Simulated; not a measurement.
# ThGe2 (AlB2 type): from the first guess to the electronic structure, part 2 of 4

Task: find the zero-pressure cell of ThGe2 (AlB2 type) and describe its electrons. The start comes from a prototype table, not from a measured structure.

DFT PBEsol, scalar-relativistic, plane waves, PAW. The steps go on from the part before.

## Step 4: Volume 25.820 Å³/atom, shape and atoms relaxed (PBEsol, 6×6×4 mesh)

input.yaml

```yaml
crystal:
  lattice:
    - [4.5875795816, 0.0, 0.0]
    - [-2.2937897908, 3.9729604595, 0.0]
    - [0.0, 0.0, 4.2498651835]
  atoms:
    - { symbol: Th, position: [0.0, 0.0, 0.0] }
    - { symbol: Ge, position: [0.3333333333, 0.6666666667, 0.5] }
    - { symbol: Ge, position: [0.6666666667, 0.3333333333, 0.5] }
basis:
  ecutwfc: 420
  ecutrho_ratio: 4
kpoints:
  mp_grid: { grid: [6, 6, 4] }
hamiltonian:
  xc: pbesol
scf:
  occupations: { method: gaussian, width: 0.05 }
output:
  forces: true
  stress: true
  eigenvalues: true
relax:
  f_tol: 0.04
  max_steps: 40
  cell: { stress_tol: 0.4, fix: [volume] }
```

The run is started by

```console
$ dft run input.yaml --threads 4 --pin off --max-ram 4096MiB --backend cpu --events-out ev --progress --plain --runs-dir out
```

Output:

```text
Warning: RAYON_NUM_THREADS=4 ignored (pool sized by the plan → 4); use --threads N
Engine: dft, aarch64-unknown-linux-gnu
Pseudopotentials: kind: paw
Pseudopotential: Th, paw, valence charge 12, recommended cutoff 420 eV (normal), Th.paw
Pseudopotential: Ge, paw, valence charge 14, recommended cutoff 420 eV (normal), Ge.paw
Functional definition: PBEsol
  exchange = pbesol_x
  correlation = pbesol_c
Crystal: 3 atoms, lattice volume = 77.459 Å³
Basis set: ecut = 420 eV, 1533 PW (Γ), exchange–correlation on 64×64×60 points (8 copies of the dense FFT grid, shifted against one another)
Bands: 24, of which v1, the nominal top of the filled ones, is band 20 counted from 1 (19 counted from 0)
Symmetry: 24 space group operations
Space group: P6/mmm (ITA 191), of the structure as read, at distance tolerance 4.3e-5 Å
k-points: 21 of 144
Non-local potential: Th, projectors of the file, l = 0: 3, l = 1: 2, l = 2: 2, l = 3: 3
Non-local potential: Ge, projectors of the file, l = 0: 2, l = 1: 2, l = 2: 3, l = 3: 1
PAW form: soft (Blöchl's): semilocal exchange-correlation on the pseudo side does not see the compensation charge
PAW frozen core: Th, regenerated for the run's functional, and the local potential with it (the file was generated under x = pbe(κ = 0.804, μ = 0.2195149727645171), c = pbe(β = 0.06672455060314922))
PAW frozen core: Ge, regenerated for the run's functional, and the local potential with it (the file was generated under x = pbe(κ = 0.804, μ = 0.2195149727645171), c = pbe(β = 0.06672455060314922))
PAW one-centre angular grid: Th, 590 points (default); XC on 64 Gauss nodes
PAW one-centre angular grid: Ge, 590 points (default); XC on 64 Gauss nodes
Initial density: superposition of atomic densities (neutral atoms: chi_scale 0, normalization atom), corrected by the library's trained network
Initial wavefunctions: pseudopotential atomic-orbital guess
Functional: x = pbesol(κ = 0.804, μ = 0.12345679012345678), c = pbesol(β = 0.046)
SCF iter   1: F=—  HF=-21564.389168 eV  |F-HF|=—  |Δ(HF+E_count)|=         —  Δρ=4.77e-3  dr2=4.66e-2  ethr=1.77e-3  ⟨swp⟩=4.4  Hψ=1948  notcnv=0
preconditioner: auto → Resta (q_TF=auto, 2.444 Å⁻¹)  ε∞=3.1  [insulator: Δε(μ)=0.150 eV  Ē_g=18.113 eV  σ=0.050 eV  W_gap=0.87  n_scr=20 (ndim 8)  ℏωp=26.0 eV  f_vac=0.000  D(μ)=1.36/eV (n_scr^D=8)  ε∞_Penn≈3.1]
SCF iter   2: F=—  HF=-21564.376336 eV  |F-HF|=—  |Δ(HF+E_count)|=   1.28e-2  Δρ=1.87e-3  dr2=5.35e-3  ethr=1.17e-4  ⟨swp⟩=2.5  Hψ=841  notcnv=0  defer=3
SCF iter   3: F=—  HF=-21564.374789 eV  |F-HF|=—  |Δ(HF+E_count)|=   1.55e-3  Δρ=6.95e-4  dr2=7.09e-4  ethr=1.34e-5  ⟨swp⟩=3.0  Hψ=923  notcnv=0  defer=3
SCF iter   4: F=—  HF=-21564.374595 eV  |F-HF|=—  |Δ(HF+E_count)|=   1.93e-4  Δρ=1.92e-4  dr2=2.82e-5  ethr=1.77e-6  ⟨swp⟩=3.0  Hψ=892  notcnv=0  defer=3
SCF iter   5: F=—  HF=-21564.374602 eV  |F-HF|=—  |Δ(HF+E_count)|=   6.97e-6  Δρ=6.64e-5  dr2=2.81e-6  ethr=7.05e-8  ⟨swp⟩=2.0  Hψ=898  notcnv=0  defer=3
SCF iter   6: F=-21564.374602 eV  HF=-21564.374602 eV  |F-HF|=1.84e-8  |Δ(HF+E_count)|=   1.98e-7  Δρ=1.19e-5  dr2=6.78e-8  ethr=2.50e-10  ⟨swp⟩=5.8  Hψ=2679  notcnv=0
SCF 1 converged in 6 iterations: F = -21564.374602 eV  dr2 = 6.78e-8
relax step   1: F+E_penalty+E_count = -21564.37460228 eV  Δ(F+E_penalty+E_count) = +0.000e0 eV  max|allowed force component| = 7.401e-17 eV/Å  Δτ_max = 0.0000 Å  P = -10.003 GPa  Ω = 77.459 Å³  fix = [volume]  reactions: volume -10.003 GPa  (6 SCF iters, dr2 threshold 1.00e-7 eV, accepted)
Initial density: handed on by an earlier stage of this run
Initial wavefunctions: pseudopotential atomic-orbital guess (no wavefunctions were taken with the density)
iter 1 solved again at ethr=3.14e-8 eV; its pass at ethr=3.10e-3 eV (dr2=1.25e-5 eV) is discarded
SCF iter   1: F=—  HF=-21564.374578 eV  |F-HF|=—  |Δ(HF+E_count)|=         —  Δρ=1.19e-5  dr2=6.74e-8  ethr=3.14e-8  ⟨swp⟩=3.9  Hψ=3580  notcnv=0
preconditioner: auto → Resta (q_TF=auto, 2.444 Å⁻¹)  ε∞=3.1  [insulator: Δε(μ)=0.157 eV  Ē_g=18.001 eV  σ=0.050 eV  W_gap=0.87  n_scr=20 (ndim 8)  ℏωp=26.0 eV  f_vac=0.000  D(μ)=1.34/eV (n_scr^D=8)  ε∞_Penn≈3.1]
SCF iter   2: F=—  HF=-21564.374602 eV  |F-HF|=—  |Δ(HF+E_count)|=   2.45e-5  Δρ=7.09e-6  dr2=2.39e-8  ethr=1.69e-10  ⟨swp⟩=2.0  Hψ=689  notcnv=0
SCF iter   3: F=—  HF=-21564.374602 eV  |F-HF|=—  |Δ(HF+E_count)|=   1.08e-8  Δρ=1.53e-6  dr2=2.97e-9  ethr=5.98e-11  ⟨swp⟩=2.7  Hψ=916  notcnv=0
SCF iter   4: F=-21564.374602 eV  HF=-21564.374602 eV  |F-HF|=0.00e0  |Δ(HF+E_count)|=   1.16e-9  Δρ=3.41e-7  dr2=6.80e-11  ethr=4.80e-12  ⟨swp⟩=5.4  Hψ=1895  notcnv=0
SCF 2 converged in 4 iterations: F = -21564.374602 eV  dr2 = 6.80e-11
relax step   2: F+E_penalty+E_count = -21564.37460228 eV  Δ(F+E_penalty+E_count) = -5.712e-9 eV  max|allowed force component| = 1.480e-16 eV/Å  Δτ_max = 0.0000 Å  P = -10.003 GPa  Ω = 77.459 Å³  fix = [volume]  reactions: volume -10.003 GPa  stress off target by 3.37e-1 GPa on what of the cell is left free  SCF on the basis re-selected at this cell (its energy is not comparable with the rows above)  (4 SCF iters)
basis re-selected at this cell: Δ(F+E_penalty+E_count) = -5.712e-9 eV, ΔP = +0.000 GPa vs the last step (what re-selecting the basis moved, of the pressure what is left beyond the Pulay correction that the steps carried, after the strain that the cell walked since its last selection, with what the two solves' SCF thresholds leave and, on support functions, any second-order correction that the steps lacked; it is no measure of the basis error at this ecutwfc). This SCF's stress stands 3.37e-1 GPa from its target on what of the cell is left free (relax.cell.stress_tol is 4.00e-1 GPa) and its largest allowed force component is 1.48e-16 eV/Å (relax.f_tol is 4.00e-2 eV/Å): within both
SCF converged after 4 iterations
Free energy (F): -21564.374602 eV
Harris-Foulkes:  -21564.374602 eV  (|F-HF|=0.00e0)
Internal energy: -21564.372925 eV  (E = F + TS)
E sigma→0 (E₀):  -21564.373764 eV
Entropy (-TS):   -0.001678 eV (-0.559 meV/atom)
Fermi energy:    11.568833 eV
--- Per-component energies (eV) ---
  E_band       = -259.248514
  E_kinetic    = 441.467999
  E_local      = -5264.219650  (includes V_loc(G=0)·N_el)
  E_nonlocal   = 996.138230
  E_hartree    = 2269.934434
  E_xc         = -533.972911
  E_vxc        = -304.608812  (∫ρ·V_xc dr)
  E_paw        = -15828.560771  (= ΣΔE_a)
  E_vpaw       = -667.895610  (= ΣTr[D̂ρ^β])
  E_aug_tail   = 0.000570  (compensation charges beyond the density's cutoff)
  E_ewald      = -3647.134027
  E_core_change = 1.973201  (= ΣΔE_core)
  E_smearing   = -0.001678  (= −TS)
  E_closure    = -0.000000  (closes the sum)
  Σ components = -21564.374602   (vs F -21564.374602, Δ=0.00e0)
--- Forces (eV/Å), atoms counted from 1 ---
  atom   1  Th     0.00000000     0.00000000     0.00000000
  atom   2  Ge     0.00000000     0.00000000     0.00000000
  atom   3  Ge     0.00000000    -0.00000000     0.00000000
  max |Σ_I F_I| component: 7.40e-17 eV/Å
--- Stress (GPa, compression-positive) ---
       -9.834503       0.000000       0.000000
       -0.000000      -9.834503       0.000000
        0.000000       0.000000     -10.339542
  P = ⅓ Tr σ = -10.0028 GPa (-100.028 kbar)
--- Band table (eV; the first three rows and the last of 21) ---
  k-point 0: bands = ["-28.7079", "-12.7028", "-12.7028", "-12.6445", "-12.6368", "-12.6368", "-12.6323", "-12.6323", "-12.5737", "-12.5737", "-12.5332", "-6.4254", "-6.4254", "-6.3418", "0.4878", "7.5621", "8.7191", "8.7191", "10.2297", "10.4356", "12.0889", "12.0889", "12.9861", "12.9861"]
  k-point 1: bands = ["-28.7039", "-12.7028", "-12.7028", "-12.6433", "-12.6374", "-12.6374", "-12.6317", "-12.6317", "-12.5746", "-12.5746", "-12.5319", "-6.5385", "-6.4077", "-6.4077", "0.9779", "7.8234", "7.9497", "9.0340", "9.0340", "11.2426", "11.2426", "11.8784", "12.5443", "12.6782"]
  k-point 2: bands = ["-28.6998", "-12.7027", "-12.7027", "-12.6420", "-12.6380", "-12.6380", "-12.6310", "-12.6310", "-12.5756", "-12.5756", "-12.5306", "-6.7204", "-6.3899", "-6.3899", "1.5513", "6.6337", "8.1615", "9.4756", "9.4756", "10.6343", "10.6343", "11.7188", "12.0738", "12.0738"]
  k-point 20: bands = ["-28.6942", "-12.7749", "-12.6953", "-12.6953", "-12.6465", "-12.6083", "-12.6083", "-12.5651", "-12.5556", "-12.5555", "-12.5555", "-6.6013", "-6.5303", "-6.5303", "2.9174", "2.9174", "8.2895", "9.4403", "9.4403", "12.1496", "12.1496", "12.3126", "12.9246", "13.2498"]
--- Relaxed structure (1 steps of the walk, 1 accepted, 1 SCFs on fresh bases) ---
  F+E_penalty+E_count = -21564.37460228 eV   max|allowed force component| = 1.480e-16 eV/Å   (the final SCF, on the basis selected at the relaxed cell)
  cell:  # Å, volume = 77.4592 Å³
    - [4.587579581572064, 0.0, 0.0]
    - [-2.293789790786032, 3.972960459524193, 0.0]
    - [0.0, 0.0, 4.2498651835]
  atoms:
    - { symbol: Th, position: [0.0, 0.0, 0.0] }
    - { symbol: Ge, position: [0.3333333333333333, 0.6666666666666666, 0.5] }
    - { symbol: Ge, position: [0.6666666666666666, 0.3333333333333333, 0.5] }
```

It took 2.9 s on 4 threads of Arm Neoverse N1, shared host; peak memory 0.42 GiB.

The steps of the relaxation:

```csv
step,energy from step 1 (meV/atom),largest force component (eV/Å),pressure (GPa),volume (Å³/atom)
1,0.0,0.000,-10.00,25.820
2,0.0,0.000,-10.00,25.820
```

Step 1 is the start. Step 2 repeats the geometry before it on a plane-wave basis chosen anew for the final cell, which leaves the energy as it was.

In short: volume 25.820 Å³/atom, pressure -10.00 GPa, metallic.

## Step 5: Volume 24.529 Å³/atom, shape and atoms relaxed (PBEsol, 6×6×4 mesh)

input.yaml: that of step 4 with these lines changed.

```diff
@@ -2,5 +2,5 @@
   lattice:
-    - [4.5875795816, 0.0, 0.0]
-    - [-2.2937897908, 3.9729604595, 0.0]
-    - [0.0, 0.0, 4.2498651835]
+    - [4.5098089713, 0.0, 0.0]
+    - [-2.2549044856, 3.9056091353, 0.0]
+    - [0.0, 0.0, 4.1778196521]
   atoms:
```

The run is started by

```console
$ dft run input.yaml --threads 4 --pin off --max-ram 4096MiB --backend cpu --events-out ev --progress --plain --runs-dir out
```

Output:

```text
Warning: RAYON_NUM_THREADS=4 ignored (pool sized by the plan → 4); use --threads N
[... 7 set-up lines as earlier in the session ...]
Crystal: 3 atoms, lattice volume = 73.586 Å³
Basis set: ecut = 420 eV, 1435 PW (Γ), exchange–correlation on 64×64×60 points (8 copies of the dense FFT grid, shifted against one another)
Bands: 24, of which v1, the nominal top of the filled ones, is band 20 counted from 1 (19 counted from 0)
[... 1 set-up line as earlier in the session ...]
Space group: P6/mmm (ITA 191), of the structure as read, at distance tolerance 4.2e-5 Å
k-points: 21 of 144
[... 10 set-up lines as earlier in the session ...]
SCF iter   1: F=—  HF=-21564.599886 eV  |F-HF|=—  |Δ(HF+E_count)|=         —  Δρ=4.85e-3  dr2=4.56e-2  ethr=1.77e-3  ⟨swp⟩=4.5  Hψ=1954  notcnv=0
preconditioner: auto → Kerker (q_TF=auto, 2.465 Å⁻¹)  [metal: Δε(μ)=0.048 eV  Ē_g=18.224 eV  σ=0.050 eV  W_gap=0.50  n_scr=20 (ndim 8)  ℏωp=26.7 eV  f_vac=0.000  D(μ)=3.70/eV (n_scr^D=28)]
SCF iter   2: F=—  HF=-21564.590308 eV  |F-HF|=—  |Δ(HF+E_count)|=   9.58e-3  Δρ=2.92e-3  dr2=1.84e-2  ethr=1.14e-4  ⟨swp⟩=2.0  Hψ=751  notcnv=0  defer=3
preconditioner: auto → Resta (q_TF=auto, 2.465 Å⁻¹)  ε∞=3.2  [insulator: Δε(μ)=0.049 eV  Ē_g=18.184 eV  σ=0.050 eV  W_gap=0.51  n_scr=20 (ndim 8)  ℏωp=26.7 eV  f_vac=0.000  D(μ)=3.70/eV (n_scr^D=28)  ε∞_Penn≈3.2]
SCF iter   3: F=—  HF=-21564.584459 eV  |F-HF|=—  |Δ(HF+E_count)|=   5.85e-3  Δρ=4.79e-4  dr2=3.49e-4  ethr=4.60e-5  ⟨swp⟩=2.2  Hψ=745  notcnv=0  defer=3
SCF iter   4: F=—  HF=-21564.584386 eV  |F-HF|=—  |Δ(HF+E_count)|=   7.30e-5  Δρ=1.56e-4  dr2=2.48e-5  ethr=8.71e-7  ⟨swp⟩=2.0  Hψ=669  notcnv=0  defer=3
SCF iter   5: F=—  HF=-21564.584400 eV  |F-HF|=—  |Δ(HF+E_count)|=   1.35e-5  Δρ=5.43e-5  dr2=2.97e-6  ethr=6.20e-8  ⟨swp⟩=2.0  Hψ=910  notcnv=0  defer=3
SCF iter   6: F=—  HF=-21564.584398 eV  |F-HF|=—  |Δ(HF+E_count)|=   1.98e-6  Δρ=1.70e-5  dr2=1.79e-7  ethr=7.44e-9  ⟨swp⟩=2.0  Hψ=899  notcnv=0  defer=3
SCF iter   7: F=-21564.584398 eV  HF=-21564.584398 eV  |F-HF|=6.97e-9  |Δ(HF+E_count)|=   2.99e-8  Δρ=3.43e-6  dr2=5.18e-9  ethr=2.50e-10  ⟨swp⟩=7.0  Hψ=2275  notcnv=0
SCF 1 converged in 7 iterations: F = -21564.584398 eV  dr2 = 5.18e-9
relax step   1: F+E_penalty+E_count = -21564.58439769 eV  Δ(F+E_penalty+E_count) = +0.000e0 eV  max|allowed force component| = 2.467e-16 eV/Å  Δτ_max = 0.0000 Å  P = -7.265 GPa  Ω = 73.586 Å³  fix = [volume]  reactions: volume -7.265 GPa  (7 SCF iters, dr2 threshold 1.00e-7 eV, accepted)
[... 10 lines left out ...]
relax step   2: F+E_penalty+E_count = -21564.58515158 eV  Δ(F+E_penalty+E_count) = -7.539e-4 eV  max|allowed force component| = 1.850e-16 eV/Å  Δτ_max = 0.0000 Å  P = -7.363 GPa  Ω = 73.586 Å³  energy of the carried Pulay correction = +4.134e-6 eV  fix = [volume]  reactions: volume -7.363 GPa  (5 SCF iters, dr2 threshold 3.00e-7 eV, accepted)
[... 8 lines left out ...]
relax step   3: F+E_penalty+E_count = -21564.58514863 eV  Δ(F+E_penalty+E_count) = +2.950e-6 eV  max|allowed force component| = 7.401e-17 eV/Å  Δτ_max = 0.0000 Å  P = -7.363 GPa  Ω = 73.586 Å³  fix = [volume]  reactions: volume -7.363 GPa  stress off target by 2.86e-1 GPa on what of the cell is left free  SCF on the basis re-selected at this cell (its energy is not comparable with the rows above)  (4 SCF iters)
basis re-selected at this cell: Δ(F+E_penalty+E_count) = +2.950e-6 eV, ΔP = -0.000 GPa vs the last step (what re-selecting the basis moved, of the pressure what is left beyond the Pulay correction that the steps carried, after the strain that the cell walked since its last selection, with what the two solves' SCF thresholds leave and, on support functions, any second-order correction that the steps lacked; it is no measure of the basis error at this ecutwfc). This SCF's stress stands 2.86e-1 GPa from its target on what of the cell is left free (relax.cell.stress_tol is 4.00e-1 GPa) and its largest allowed force component is 7.40e-17 eV/Å (relax.f_tol is 4.00e-2 eV/Å): within both
SCF converged after 4 iterations
Free energy (F): -21564.585149 eV
Harris-Foulkes:  -21564.585149 eV  (|F-HF|=4.11e-10)
Internal energy: -21564.580228 eV  (E = F + TS)
E sigma→0 (E₀):  -21564.582689 eV
Entropy (-TS):   -0.004920 eV (-1.640 meV/atom)
Fermi energy:    12.273838 eV
--- Per-component energies (eV) ---
  E_band       = -229.877511
  E_kinetic    = 444.268916
  E_local      = -5161.050812  (includes V_loc(G=0)·N_el)
  E_nonlocal   = 996.943471
  E_hartree    = 2232.595610
  E_xc         = -535.319834
  E_vxc        = -306.399458  (∫ρ·V_xc dr)
  E_paw        = -15829.116166  (= ΣΔE_a)
  E_vpaw       = -668.830898  (= ΣTr[D̂ρ^β])
  E_aug_tail   = 0.000595  (compensation charges beyond the density's cutoff)
  E_ewald      = -3714.875209
  E_core_change = 1.973201  (= ΣΔE_core)
  E_smearing   = -0.004920  (= −TS)
  E_closure    = -0.000000  (closes the sum)
  Σ components = -21564.585149   (vs F -21564.585149, Δ=0.00e0)
--- Forces (eV/Å), atoms counted from 1 ---
  atom   1  Th     0.00000000     0.00000000     0.00000000
  atom   2  Ge    -0.00000000     0.00000000    -0.00000000
  atom   3  Ge     0.00000000    -0.00000000     0.00000000
  max |Σ_I F_I| component: 7.40e-17 eV/Å
--- Stress (GPa, compression-positive) ---
       -7.505750      -0.000000       0.000000
       -0.000000      -7.505750      -0.000000
        0.000000      -0.000000      -7.077337
  P = ⅓ Tr σ = -7.3629 GPa (-73.629 kbar)
--- Band table (eV; the first three rows and the last of 21) ---
  k-point 0: bands = ["-27.7691", "-11.9877", "-11.9877", "-11.9299", "-11.9195", "-11.9195", "-11.9107", "-11.9107", "-11.8483", "-11.8483", "-11.8050", "-5.5260", "-5.5260", "-5.4187", "0.9680", "8.3599", "9.2700", "9.2700", "11.0014", "11.0869", "12.8633", "12.8633", "13.8853", "13.8853"]
  k-point 1: bands = ["-27.7632", "-11.9876", "-11.9876", "-11.9283", "-11.9203", "-11.9203", "-11.9099", "-11.9099", "-11.8496", "-11.8496", "-11.8032", "-5.6798", "-5.5023", "-5.5023", "1.5401", "8.6018", "8.6662", "9.6089", "9.6089", "11.9158", "11.9158", "12.6350", "13.3958", "13.5021"]
  k-point 2: bands = ["-27.7573", "-11.9875", "-11.9875", "-11.9266", "-11.9212", "-11.9212", "-11.9090", "-11.9090", "-11.8510", "-11.8510", "-11.8015", "-5.9157", "-5.4784", "-5.4784", "2.2096", "7.1847", "9.0825", "10.0891", "10.0891", "11.2514", "11.2514", "12.4240", "12.7990", "12.7990"]
  k-point 20: bands = ["-27.7501", "-12.0694", "-11.9810", "-11.9810", "-11.9306", "-11.8880", "-11.8880", "-11.8385", "-11.8283", "-11.8283", "-11.8232", "-5.7599", "-5.6472", "-5.6472", "3.4842", "3.4842", "8.9975", "10.0857", "10.0857", "12.9221", "12.9221", "13.1260", "13.8059", "14.1789"]
--- Relaxed structure (2 steps of the walk, 2 accepted, 1 SCFs on fresh bases) ---
  F+E_penalty+E_count = -21564.58514863 eV   max|allowed force component| = 7.401e-17 eV/Å   (the final SCF, on the basis selected at the relaxed cell)
  cell:  # Å, volume = 73.5862 Å³
    - [4.527216006317976, -2.8978973215491463e-11, 0.0]
    - [-2.2636080031338914, 3.9206840699053878, 0.0]
    - [0.0, 0.0, 4.145754187109166]
  atoms:
    - { symbol: Th, position: [3.6885577150657503e-35, 5.479099639221786e-35, 0.0] }
    - { symbol: Ge, position: [0.33333333333333337, 0.6666666666666667, 0.5] }
    - { symbol: Ge, position: [0.6666666666666666, 0.33333333333333337, 0.5] }
```

Wall time 3.9 s (4 threads of Arm Neoverse N1, shared host); peak memory 0.41 GiB.

Step by step:

```
step  energy from step 1 (meV/atom)  largest force component (eV/Å)  pressure (GPa)  volume (Å³/atom)
   1                            0.0                           0.000           -7.27            24.529
   2                           -0.3                           0.000           -7.36            24.529
   3                           -0.3                           0.000           -7.36            24.529
```

Step 1 is the start. Step 3 repeats the geometry before it on a plane-wave basis chosen anew for the final cell, which leaves the energy as it was.

Read off: volume 24.529 Å³/atom, pressure -7.36 GPa, metallic.

(Continued in part 3 of 4.)
